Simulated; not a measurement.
# InB3: one candidate structure, part 2 of 4

Where does InB3 go from the start given, Ni3Sn (D0_19) type (P6_3/mmc, No. 194)?

DFT PBE, scalar-relativistic, plane waves, PAW. The steps go on from the part before.

**3. A loose first relaxation**

The input, input.yaml:

```yaml
crystal:
  lattice:
    - [5.0314330407, 0.0, 0.0]
    - [-2.5157165204, 4.3573488307, 0.0]
    - [0.0, 0.0, 4.0385013266]
  atoms:
    - { symbol: In, position: [0.3333333333, 0.6666666667, 0.25] }
    - { symbol: In, position: [0.6666666667, 0.3333333333, 0.75] }
    - { symbol: B, position: [0.833, 0.666, 0.25] }
    - { symbol: B, position: [0.167, 0.833, 0.75] }
    - { symbol: B, position: [0.334, 0.167, 0.25] }
    - { symbol: B, position: [0.167, 0.334, 0.75] }
    - { symbol: B, position: [0.833, 0.167, 0.25] }
    - { symbol: B, position: [0.666, 0.833, 0.75] }
basis:
  ecutwfc: 420
kpoints:
  mp_grid: { grid: [6, 6, 4] }
hamiltonian:
  xc: pbe
scf:
  occupations: { method: gaussian, width: 0.1 }
  lower_state_search: "off"
output:
  forces: true
  stress: true
  eigenvalues: true
relax:
  adjacent_minimum: "off"
  f_tol: 0.04
  max_steps: 70
  cell: { stress_tol: 0.4 }
```

The run is started by

```bash
dft run input.yaml --threads 1 --pin off --max-ram 2560MiB --backend cpu --events-out ev --progress --plain --runs-dir out
```

Log:

```text
Warning: RAYON_NUM_THREADS=1 ignored (pool sized by the plan → 1); use --threads N
Engine: dft, x86_64-unknown-linux-gnu
Pseudopotentials: kind: paw
Pseudopotential: In, paw, valence charge 13, recommended cutoff 420 eV (normal), In.paw
Pseudopotential: B, paw, valence charge 3, recommended cutoff 420 eV (normal), B.paw
Functional definition: PBE
  parameter kappa = 0.804
  parameter beta = 0.06672455060314922
  exchange = pbe_x(kappa = kappa, mu = beta*pi^2/3)
  correlation = pbe_c(beta = beta)
Crystal: 8 atoms, lattice volume = 88.539 Å³
Basis set: ecut = 420 eV, 1699 PW (Γ), exchange–correlation on 72×72×54 points (8 copies of the dense FFT grid, shifted against one another)
Bands: 30, of which v1, the nominal top of the filled ones, is band 22 counted from 1 (21 counted from 0)
Symmetry: 24 space group operations
Space group: P63/mmc (ITA 194), of the structure as read, at distance tolerance 4.5e-5 Å
k-points: 21 of 144
Non-local potential: In, projectors of the file, l = 0: 2, l = 1: 2, l = 2: 2, l = 3: 2
Non-local potential: B, projectors of the file, l = 0: 2, l = 1: 2, l = 2: 1
PAW form: soft (Blöchl's): semilocal exchange-correlation on the pseudo side does not see the compensation charge
PAW one-centre angular grid: In, 590 points (default); XC on 64 Gauss nodes
PAW one-centre angular grid: B, 110 points (default); XC on 64 Gauss nodes
Initial density: superposition of atomic densities (neutral atoms: chi_scale 0, normalization atom), corrected by the library's trained network
Initial wavefunctions: pseudopotential atomic-orbital guess
Functional: x = pbe(κ = 0.804, μ = 0.2195149727645171), c = pbe(β = 0.06672455060314922)
SCF iter   1: F=—  HF=-12114.329436 eV  |F-HF|=—  |Δ(HF+E_count)|=         —  Δρ=4.57e-3  dr2=2.27e-2  ethr=1.77e-3  ⟨swp⟩=5.3  Hψ=2642  notcnv=0  defer=3
preconditioner: auto → Resta (q_TF=auto, 2.428 Å⁻¹)  ε∞=5.8  [insulator: Δε(μ)=0.172 eV  Ē_g=11.989 eV  σ=0.100 eV  W_gap=0.78  n_scr=20 (ndim 8)  ℏωp=26.2 eV  f_vac=0.000  D(μ)=1.38/eV (n_scr^D=8)  ε∞_Penn≈5.8]
SCF iter   2: F=—  HF=-12114.321615 eV  |F-HF|=—  |Δ(HF+E_count)|=   7.82e-3  Δρ=2.58e-3  dr2=6.78e-3  ethr=5.15e-5  ⟨swp⟩=1.3  Hψ=929  notcnv=0  defer=4
SCF iter   3: F=—  HF=-12114.319697 eV  |F-HF|=—  |Δ(HF+E_count)|=   1.92e-3  Δρ=4.01e-4  dr2=9.58e-5  ethr=1.54e-5  ⟨swp⟩=2.0  Hψ=848  notcnv=0  defer=4
SCF iter   4: F=—  HF=-12114.319690 eV  |F-HF|=—  |Δ(HF+E_count)|=   7.29e-6  Δρ=2.11e-4  dr2=3.26e-5  ethr=2.18e-7  ⟨swp⟩=2.0  Hψ=1049  notcnv=0  defer=4
SCF iter   5: F=—  HF=-12114.319675 eV  |F-HF|=—  |Δ(HF+E_count)|=   1.54e-5  Δρ=4.36e-5  dr2=1.18e-6  ethr=7.40e-8  ⟨swp⟩=2.0  Hψ=1021  notcnv=0  defer=4
SCF iter   6: F=-12114.319674 eV  HF=-12114.319674 eV  |F-HF|=3.22e-8  |Δ(HF+E_count)|=   3.68e-7  Δρ=7.28e-6  dr2=3.70e-8  ethr=2.27e-10  ⟨swp⟩=7.4  Hψ=3039  notcnv=0
SCF 1 converged in 6 iterations: F = -12114.319674 eV  dr2 = 3.70e-8
relax step   1: F+E_penalty+E_count = -12114.31967433 eV  Δ(F+E_penalty+E_count) = +0.000e0 eV  max|allowed force component| = 1.244e0 eV/Å  Δτ_max = 0.0000 Å  P = +6.326 GPa  Ω = 88.539 Å³  (6 SCF iters, dr2 threshold 1.00e-7 eV, accepted)
Crystal: 8 atoms, lattice volume = 92.068 Å³
Basis set: ecut = 420 eV, 1795 PW (Γ), exchange–correlation on 72×72×54 points (8 copies of the dense FFT grid, shifted against one another)
Initial density: handed on by an earlier stage of this run
Initial wavefunctions: those handed on with the density
iter 1 solved again at ethr=9.31e-4 eV; its pass at ethr=3.10e-3 eV (dr2=4.10e-1 eV) is discarded
SCF iter   1: F=—  HF=-12116.217141 eV  |F-HF|=—  |Δ(HF+E_count)|=         —  Δρ=1.23e-2  dr2=4.13e-1  ethr=9.31e-4  ⟨swp⟩=1.2  Hψ=3696  notcnv=0
preconditioner: auto → Kerker (q_TF=auto, 2.412 Å⁻¹)  [metal: Δε(μ)=0.025 eV  Ē_g=11.948 eV  σ=0.100 eV  W_gap=0.14  n_scr=20 (ndim 8)  ℏωp=25.7 eV  f_vac=0.000  D(μ)=2.93/eV (n_scr^D=20)]
SCF iter   2: F=—  HF=-12116.146368 eV  |F-HF|=—  |Δ(HF+E_count)|=   7.08e-2  Δρ=7.57e-3  dr2=1.58e-1  ethr=9.31e-4  ⟨swp⟩=1.1  Hψ=632  notcnv=0
SCF iter   3: F=—  HF=-12116.105776 eV  |F-HF|=—  |Δ(HF+E_count)|=   4.06e-2  Δρ=1.67e-3  dr2=1.64e-3  ethr=3.58e-4  ⟨swp⟩=2.0  Hψ=989  notcnv=0
SCF iter   4: F=—  HF=-12116.105991 eV  |F-HF|=—  |Δ(HF+E_count)|=   2.15e-4  Δρ=4.52e-4  dr2=5.89e-4  ethr=3.74e-6  ⟨swp⟩=2.0  Hψ=929  notcnv=0
SCF iter   5: F=—  HF=-12116.105829 eV  |F-HF|=—  |Δ(HF+E_count)|=   1.62e-4  Δρ=7.58e-5  dr2=1.63e-5  ethr=1.34e-6  ⟨swp⟩=2.0  Hψ=779  notcnv=0
SCF iter   6: F=-12116.105825 eV  HF=-12116.105826 eV  |F-HF|=2.36e-7  |Δ(HF+E_count)|=   3.45e-6  Δρ=1.18e-5  dr2=3.07e-7  ethr=1.82e-9  ⟨swp⟩=5.2  Hψ=3004  notcnv=0
SCF 2 converged in 6 iterations: F = -12116.105825 eV  dr2 = 3.07e-7
relax step   2: F+E_penalty+E_count = -12116.10582536 eV  Δ(F+E_penalty+E_count) = -1.786e0 eV  max|allowed force component| = 2.541e0 eV/Å  Δτ_max = 0.1550 Å  P = -4.250 GPa  Ω = 92.068 Å³  energy of the carried Pulay correction = -3.254e-3 eV  (6 SCF iters, dr2 threshold 8.00e-7 eV, accepted)
Crystal: 8 atoms, lattice volume = 90.616 Å³
Basis set: ecut = 420 eV, 1771 PW (Γ), exchange–correlation on 72×72×54 points (8 copies of the dense FFT grid, shifted against one another)
iter 1 solved again at ethr=2.49e-3 eV; its pass at ethr=3.10e-3 eV (dr2=1.09e0 eV) is discarded
SCF iter   1: F=—  HF=-12119.941302 eV  |F-HF|=—  |Δ(HF+E_count)|=         —  Δρ=2.28e-2  dr2=1.11e0  ethr=2.49e-3  ⟨swp⟩=1.0  Hψ=3778  notcnv=0
preconditioner: auto → Kerker (q_TF=auto, 2.419 Å⁻¹)  [metal: Δε(μ)=0.112 eV  Ē_g=12.318 eV  σ=0.100 eV  W_gap=0.49  n_scr=20 (ndim 8)  ℏωp=25.9 eV  f_vac=0.000  D(μ)=2.23/eV (n_scr^D=20)]
SCF iter   2: F=—  HF=-12119.720012 eV  |F-HF|=—  |Δ(HF+E_count)|=   2.21e-1  Δρ=1.33e-2  dr2=4.04e-1  ethr=2.49e-3  ⟨swp⟩=2.0  Hψ=777  notcnv=0
SCF iter   3: F=—  HF=-12119.598608 eV  |F-HF|=—  |Δ(HF+E_count)|=   1.21e-1  Δρ=1.77e-3  dr2=2.76e-3  ethr=9.19e-4  ⟨swp⟩=2.5  Hψ=1062  notcnv=0  defer=21
SCF iter   4: F=—  HF=-12119.598428 eV  |F-HF|=—  |Δ(HF+E_count)|=   1.80e-4  Δρ=4.61e-4  dr2=2.11e-4  ethr=6.26e-6  ⟨swp⟩=2.8  Hψ=1155  notcnv=0  defer=21
SCF iter   5: F=—  HF=-12119.598392 eV  |F-HF|=—  |Δ(HF+E_count)|=   3.57e-5  Δρ=1.04e-4  dr2=1.33e-5  ethr=4.79e-7  ⟨swp⟩=2.6  Hψ=1105  notcnv=0  defer=21
SCF iter   6: F=-12119.598391 eV  HF=-12119.598391 eV  |F-HF|=1.81e-7  |Δ(HF+E_count)|=   1.24e-6  Δρ=1.81e-5  dr2=4.47e-7  ethr=1.82e-9  ⟨swp⟩=7.0  Hψ=3120  notcnv=0
SCF 3 converged in 6 iterations: F = -12119.598391 eV  dr2 = 4.47e-7
relax step   3: F+E_penalty+E_count = -12119.59839080 eV  Δ(F+E_penalty+E_count) = -3.493e0 eV  max|allowed force component| = 2.246e0 eV/Å  Δτ_max = 0.1953 Å  P = -5.321 GPa  Ω = 90.616 Å³  energy of the carried Pulay correction = -1.931e-3 eV  (6 SCF iters, dr2 threshold 8.00e-7 eV, accepted)
[... from here on, the SCF cycles and remarks between the steps are left out ...]
relax step   4: F+E_penalty+E_count = -12119.10504308 eV  Δ(F+E_penalty+E_count) = +4.933e-1 eV  max|allowed force component| = 4.829e0 eV/Å  Δτ_max = 0.1935 Å  P = +16.707 GPa  Ω = 86.799 Å³  energy of the carried Pulay correction = +1.653e-3 eV  (7 SCF iters, dr2 threshold 8.00e-7 eV, rejected (line search))
relax step   5: F+E_penalty+E_count = -12120.33030277 eV  Δ(F+E_penalty+E_count) = -7.319e-1 eV  max|allowed force component| = 1.275e0 eV/Å  Δτ_max = 0.0633 Å  P = -3.157 GPa  Ω = 90.150 Å³  energy of the carried Pulay correction = -1.501e-3 eV  (8 SCF iters, accepted)
relax step   6: F+E_penalty+E_count = -12120.62501104 eV  Δ(F+E_penalty+E_count) = -2.947e-1 eV  max|allowed force component| = 2.079e-1 eV/Å  Δτ_max = 0.0598 Å  P = +0.846 GPa  Ω = 89.193 Å³  energy of the carried Pulay correction = -6.124e-4 eV  (6 SCF iters, dr2 threshold 8.00e-7 eV, accepted)
relax step   7: F+E_penalty+E_count = -12120.88759110 eV  Δ(F+E_penalty+E_count) = -2.626e-1 eV  max|allowed force component| = 1.017e-1 eV/Å  Δτ_max = 0.0226 Å  P = -0.366 GPa  Ω = 89.702 Å³  energy of the carried Pulay correction = -1.086e-3 eV  (6 SCF iters, dr2 threshold 8.00e-7 eV, accepted)
relax step   8: F+E_penalty+E_count = -12121.41683932 eV  Δ(F+E_penalty+E_count) = -5.292e-1 eV  max|allowed force component| = 9.354e-2 eV/Å  Δτ_max = 0.0164 Å  P = +2.525 GPa  Ω = 88.126 Å³  energy of the carried Pulay correction = +3.893e-4 eV  (5 SCF iters, dr2 threshold 8.00e-7 eV, accepted)
relax step   9: F+E_penalty+E_count = -12122.22877434 eV  Δ(F+E_penalty+E_count) = -8.119e-1 eV  max|allowed force component| = 1.592e-1 eV/Å  Δτ_max = 0.0142 Å  P = +4.169 GPa  Ω = 87.543 Å³  energy of the carried Pulay correction = +9.423e-4 eV  (5 SCF iters, dr2 threshold 8.00e-7 eV, accepted)
relax step  10: F+E_penalty+E_count = -12122.70948669 eV  Δ(F+E_penalty+E_count) = -4.807e-1 eV  max|allowed force component| = 6.825e-2 eV/Å  Δτ_max = 0.0079 Å  P = +6.463 GPa  Ω = 87.291 Å³  energy of the carried Pulay correction = +1.182e-3 eV  (5 SCF iters, dr2 threshold 8.00e-7 eV, accepted)
relax step  11: F+E_penalty+E_count = -12122.91939300 eV  Δ(F+E_penalty+E_count) = -2.099e-1 eV  max|allowed force component| = 7.694e-2 eV/Å  Δτ_max = 0.0210 Å  P = -2.050 GPa  Ω = 95.782 Å³  energy of the carried Pulay correction = -6.545e-3 eV  (7 SCF iters, dr2 threshold 8.00e-7 eV, accepted)
relax step  12: F+E_penalty+E_count = -12123.06021067 eV  Δ(F+E_penalty+E_count) = -1.408e-1 eV  max|allowed force component| = 1.803e-2 eV/Å  Δτ_max = 0.0195 Å  P = -0.771 GPa  Ω = 98.153 Å³  energy of the carried Pulay correction = -8.576e-3 eV  (6 SCF iters, dr2 threshold 8.00e-7 eV, accepted)
relax step  13: F+E_penalty+E_count = -12123.06527399 eV  Δ(F+E_penalty+E_count) = -5.063e-3 eV  max|allowed force component| = 4.213e-2 eV/Å  Δτ_max = 0.0036 Å  P = -0.134 GPa  Ω = 97.000 Å³  energy of the carried Pulay correction = -7.594e-3 eV  (5 SCF iters, dr2 threshold 8.00e-7 eV, accepted)
relax step  14: F+E_penalty+E_count = -12123.06632810 eV  Δ(F+E_penalty+E_count) = -1.054e-3 eV  max|allowed force component| = 1.231e-2 eV/Å  Δτ_max = 0.0022 Å  P = -0.085 GPa  Ω = 96.808 Å³  energy of the carried Pulay correction = -7.430e-3 eV  (4 SCF iters, dr2 threshold 8.00e-7 eV, accepted)
relax step  15: F+E_penalty+E_count = -12123.25027203 eV  Δ(F+E_penalty+E_count) = -1.839e-1 eV  max|allowed force component| = 1.348e-2 eV/Å  Δτ_max = 0.0000 Å  P = +1.803 GPa  Ω = 96.808 Å³  stress off target by 2.81e0 GPa  SCF on the basis re-selected at this cell (its energy is not comparable with the rows above)  (6 SCF iters)
relax step  16: F+E_penalty+E_count = -12123.29806264 eV  Δ(F+E_penalty+E_count) = -4.779e-2 eV  max|allowed force component| = 1.644e-2 eV/Å  Δτ_max = 0.0166 Å  P = +1.067 GPa  Ω = 100.445 Å³  energy of the carried Pulay correction = -4.181e-3 eV  (6 SCF iters, dr2 threshold 8.00e-7 eV, accepted)
relax step  17: F+E_penalty+E_count = -12123.30782814 eV  Δ(F+E_penalty+E_count) = -9.766e-3 eV  max|allowed force component| = 4.086e-2 eV/Å  Δτ_max = 0.0189 Å  P = +0.021 GPa  Ω = 105.081 Å³  energy of the carried Pulay correction = -1.112e-2 eV  (6 SCF iters, dr2 threshold 8.00e-7 eV, accepted)
relax step  18: F+E_penalty+E_count = -12123.31191107 eV  Δ(F+E_penalty+E_count) = -4.083e-3 eV  max|allowed force component| = 3.642e-3 eV/Å  Δτ_max = 0.0055 Å  P = -0.027 GPa  Ω = 104.131 Å³  energy of the carried Pulay correction = -9.527e-3 eV  (6 SCF iters, dr2 threshold 8.00e-7 eV, accepted)
iter 1 solved again at ethr=5.27e-8 eV; its pass at ethr=3.10e-3 eV (dr2=2.32e-5 eV) is discarded
SCF iter   1: F=—  HF=-12123.321967 eV  |F-HF|=—  |Δ(HF+E_count)|=         —  Δρ=1.99e-4  dr2=5.77e-6  ethr=5.27e-8  ⟨swp⟩=3.1  Hψ=4503  notcnv=0
preconditioner: auto → Kerker (q_TF=auto, 2.363 Å⁻¹)  [metal: Δε(μ)=0.011 eV  Ē_g=12.652 eV  σ=0.100 eV  W_gap=0.06  n_scr=32 (ndim 8)  ℏωp=24.1 eV  f_vac=0.000  D(μ)=7.03/eV (n_scr^D=74)]
SCF iter   2: F=—  HF=-12123.321996 eV  |F-HF|=—  |Δ(HF+E_count)|=   2.95e-5  Δρ=1.04e-4  dr2=1.37e-6  ethr=1.31e-8  ⟨swp⟩=2.3  Hψ=1105  notcnv=0
SCF iter   3: F=—  HF=-12123.322001 eV  |F-HF|=—  |Δ(HF+E_count)|=   4.98e-6  Δρ=1.52e-5  dr2=4.74e-8  ethr=3.11e-9  ⟨swp⟩=2.0  Hψ=1033  notcnv=0
iter 4 did not close the SCF: its close was put off for the readings that it lacked (scf_convergence_deferred on its scf_iter line)
SCF iter   4: F=-12123.322001 eV  HF=-12123.322001 eV  |F-HF|=8.29e-10  |Δ(HF+E_count)|=   1.53e-7  Δρ=1.13e-6  dr2=1.62e-9  ethr=1.08e-10  ⟨swp⟩=2.0  Hψ=1032  notcnv=0
iter 5 did not close the SCF: its close was put off for the readings that it lacked (scf_convergence_deferred on its scf_iter line)
SCF iter   5: F=-12123.322001 eV  HF=-12123.322001 eV  |F-HF|=0.00e0  |Δ(HF+E_count)|=  1.38e-10  Δρ=2.30e-7  dr2=5.13e-11  ethr=3.68e-12  ⟨swp⟩=2.9  Hψ=1099  notcnv=0
SCF iter   6: F=-12123.322001 eV  HF=-12123.322001 eV  |F-HF|=5.46e-12  |Δ(HF+E_count)|=  1.82e-12  Δρ=4.87e-8  dr2=3.96e-12  ethr=1.00e-12  ⟨swp⟩=1.5  Hψ=1436  notcnv=0
SCF 19 converged in 6 iterations: F = -12123.322001 eV  dr2 = 3.96e-12
relax step  19: F+E_penalty+E_count = -12123.32200113 eV  Δ(F+E_penalty+E_count) = -1.009e-2 eV  max|allowed force component| = 8.423e-3 eV/Å  Δτ_max = 0.0000 Å  P = -0.052 GPa  Ω = 104.131 Å³  stress off target by 8.91e-2 GPa  SCF on the basis re-selected at this cell (its energy is not comparable with the rows above)  (6 SCF iters)
basis re-selected at this cell: Δ(F+E_penalty+E_count) = -1.009e-2 eV, ΔP = -0.025 GPa vs the last step (what re-selecting the basis moved, of the pressure what is left beyond the Pulay correction that the steps carried, after the strain that the cell walked since its last selection, with what the two solves' SCF thresholds leave and, on support functions, any second-order correction that the steps lacked; it is no measure of the basis error at this ecutwfc). This SCF's stress stands 8.91e-2 GPa from its target on what of the cell is left free (relax.cell.stress_tol is 4.00e-1 GPa) and its largest allowed force component is 8.42e-3 eV/Å (relax.f_tol is 4.00e-2 eV/Å): within both
SCF converged after 6 iterations
Free energy (F): -12123.322001 eV
Harris-Foulkes:  -12123.322001 eV  (|F-HF|=5.46e-12)
Internal energy: -12123.286866 eV  (E = F + TS)
E sigma→0 (E₀):  -12123.304434 eV
Entropy (-TS):   -0.035135 eV (-4.392 meV/atom)
Fermi energy:    8.831184 eV
--- Per-component energies (eV) ---
  E_band       = -30.553490
  E_kinetic    = 761.156423
  E_local      = -2477.843264  (includes V_loc(G=0)·N_el)
  E_nonlocal   = 805.243685
  E_hartree    = 957.547180
  E_xc         = -621.166502
  E_vxc        = -423.845782  (∫ρ·V_xc dr)
  E_paw        = -8773.524025  (= ΣΔE_a)
  E_vpaw       = -610.358886  (= ΣTr[D̂ρ^β])
  E_aug_tail   = 0.000035  (compensation charges beyond the density's cutoff)
  E_ewald      = -2774.700399
  E_smearing   = -0.035135  (= −TS)
  E_closure    = -0.000000  (closes the sum)
  Σ components = -12123.322001   (vs F -12123.322001, Δ=0.00e0)
--- Forces (eV/Å), atoms counted from 1 ---
  atom   1  In    -0.00000000    -0.00000000    -0.00000000
  atom   2  In     0.00000000     0.00000000     0.00000000
  atom   3  B     -0.00000000     0.00842327     0.00000000
  atom   4  B     -0.00729477     0.00421164    -0.00000000
  atom   5  B     -0.00729477    -0.00421164     0.00000000
  atom   6  B      0.00000000    -0.00842327    -0.00000000
  atom   7  B      0.00729477    -0.00421164     0.00000000
  atom   8  B      0.00729477     0.00421164    -0.00000000
  max |Σ_I F_I| component: 4.68e-17 eV/Å
--- Stress (GPa, compression-positive) ---
       -0.033505      -0.000000       0.000000
       -0.000000      -0.033505       0.000000
        0.000000       0.000000      -0.089063
  P = ⅓ Tr σ = -0.0520 GPa (-0.520 kbar)
--- Band table (eV; the first three rows and the last of 21) ---
  k-point 0: bands = ["-7.2625", "-5.7214", "-5.6950", "-5.4397", "-5.4397", "-5.4218", "-5.4218", "-5.2767", "-5.2767", "-5.2517", "-5.2517", "-0.5044", "-0.5044", "0.5804", "2.9268", "3.6426", "3.6426", "3.8855", "7.7336", "8.2835", "8.8444", "8.8444", "9.9107", "9.9107", "10.9395", "10.9395", "10.9437", "13.7486", "14.3852", "14.3852"]
  k-point 1: bands = ["-6.5060", "-5.4487", "-5.4487", "-5.4333", "-5.4242", "-5.4242", "-5.3985", "-5.3643", "-5.3643", "-5.3643", "-5.3643", "-0.5122", "0.1650", "0.1650", "1.5914", "4.0211", "4.0211", "4.9343", "6.4471", "6.4471", "9.0116", "9.2003", "9.9212", "9.9212", "11.8700", "12.4062", "12.4062", "12.6517", "13.3801", "13.3801"]
  k-point 2: bands = ["-5.5304", "-5.5304", "-5.5304", "-5.5304", "-5.3708", "-5.3708", "-5.3708", "-5.3708", "-5.1638", "-5.1638", "-4.1691", "-4.1691", "2.0869", "2.0869", "2.0869", "2.0869", "4.6796", "4.6796", "7.6363", "7.6363", "7.6363", "7.6363", "8.1089", "8.1089", "11.5277", "11.5277", "13.1552", "13.1552", "13.1552", "13.1552"]
  k-point 20: bands = ["-5.5273", "-5.5273", "-5.5216", "-5.5216", "-5.4014", "-5.4014", "-5.3842", "-5.3842", "-5.1340", "-5.1340", "-4.1327", "-4.1327", "1.7823", "1.7823", "1.8765", "1.8765", "6.0722", "6.0722", "7.0843", "7.0843", "7.3253", "7.3253", "8.3496", "8.3496", "11.3173", "11.3173", "12.3296", "12.3296", "13.6301", "13.6301"]
--- Relaxed structure (17 steps of the walk, 16 accepted, 2 SCFs on fresh bases) ---
  F+E_penalty+E_count = -12123.32200113 eV   max|allowed force component| = 8.423e-3 eV/Å   (the final SCF, on the basis selected at the relaxed cell)
  cell:  # Å, volume = 104.1306 Å³
    - [6.256294823547889, 3.589506451177208e-11, 7.065953773644702e-34]
    - [-3.1281474118050303, 5.418110250739606, 3.231981836532033e-33]
    - [5.671518125497137e-34, 3.3229279273746044e-33, 3.0719435311172436]
  atoms:
    - { symbol: In, position: [0.3333333333333332, 0.6666666666666665, 0.24999999999999997] }
    - { symbol: In, position: [0.6666666666666666, 0.33333333333333326, 0.7499999999999999] }
    - { symbol: B, position: [0.9017541903550677, 0.8035083807101356, 0.24999999999999997] }
    - { symbol: B, position: [0.09824580964493196, 0.901754190355068, 0.7499999999999999] }
    - { symbol: B, position: [0.19649161928986408, 0.09824580964493204, 0.24999999999999997] }
    - { symbol: B, position: [0.098245809644932, 0.196491619289864, 0.7499999999999999] }
    - { symbol: B, position: [0.9017541903550678, 0.09824580964493204, 0.24999999999999997] }
    - { symbol: B, position: [0.8035083807101355, 0.9017541903550675, 0.7499999999999999] }
```

It took 50 s on 1 thread of an x86-64 CPU, shared host; peak memory 0.45 GiB.

Step by step:

```csv
step,energy from step 1 (eV/cell),largest force component (eV/Å),pressure (GPa),volume (Å³)
1,0.0000,1.2444,6.33,88.54
2,-1.7862,2.5407,-4.25,92.07
3,-5.2787,2.2457,-5.32,90.62
4,-4.7854,4.8292,16.71,86.80
5,-6.0106,1.2748,-3.16,90.15
6,-6.3053,0.2079,0.85,89.19
7,-6.5679,0.1017,-0.37,89.70
8,-7.0972,0.0935,2.52,88.13
9,-7.9091,0.1592,4.17,87.54
10,-8.3898,0.0683,6.46,87.29
11,-8.5997,0.0769,-2.05,95.78
12,-8.7405,0.0180,-0.77,98.15
13,-8.7456,0.0421,-0.13,97.00
14,-8.7467,0.0123,-0.09,96.81
15,-8.9306,0.0135,1.80,96.81
16,-8.9784,0.0164,1.07,100.45
17,-8.9882,0.0409,0.02,105.08
18,-8.9922,0.0036,-0.03,104.13
19,-9.0023,0.0084,-0.05,104.13
```

Step 1 is the start. Steps 15, 19 each repeat the geometry before them on a plane-wave basis chosen anew, so the energy can jump there without any move. Step 4 was tried and not accepted.

|  | before | after | change |
| --- | --- | --- | --- |
| a (Å) | 5.031 | 6.256 | +24.3 % |
| b (Å) | 5.031 | 6.256 | +24.3 % |
| c (Å) | 4.039 | 3.072 | -23.9 % |
| volume (Å³/atom) | 11.07 | 13.02 | +17.6 % |
| shortest distance (Å) | 2.486 | 1.844 | -25.8 % |
| space group (0.01 Å) | P6_3/mmc | P6_3/mmc | same |

The run keeps the 24 symmetry operations of the start, so it could not have lowered the symmetry.

[end of part 2 of 4]
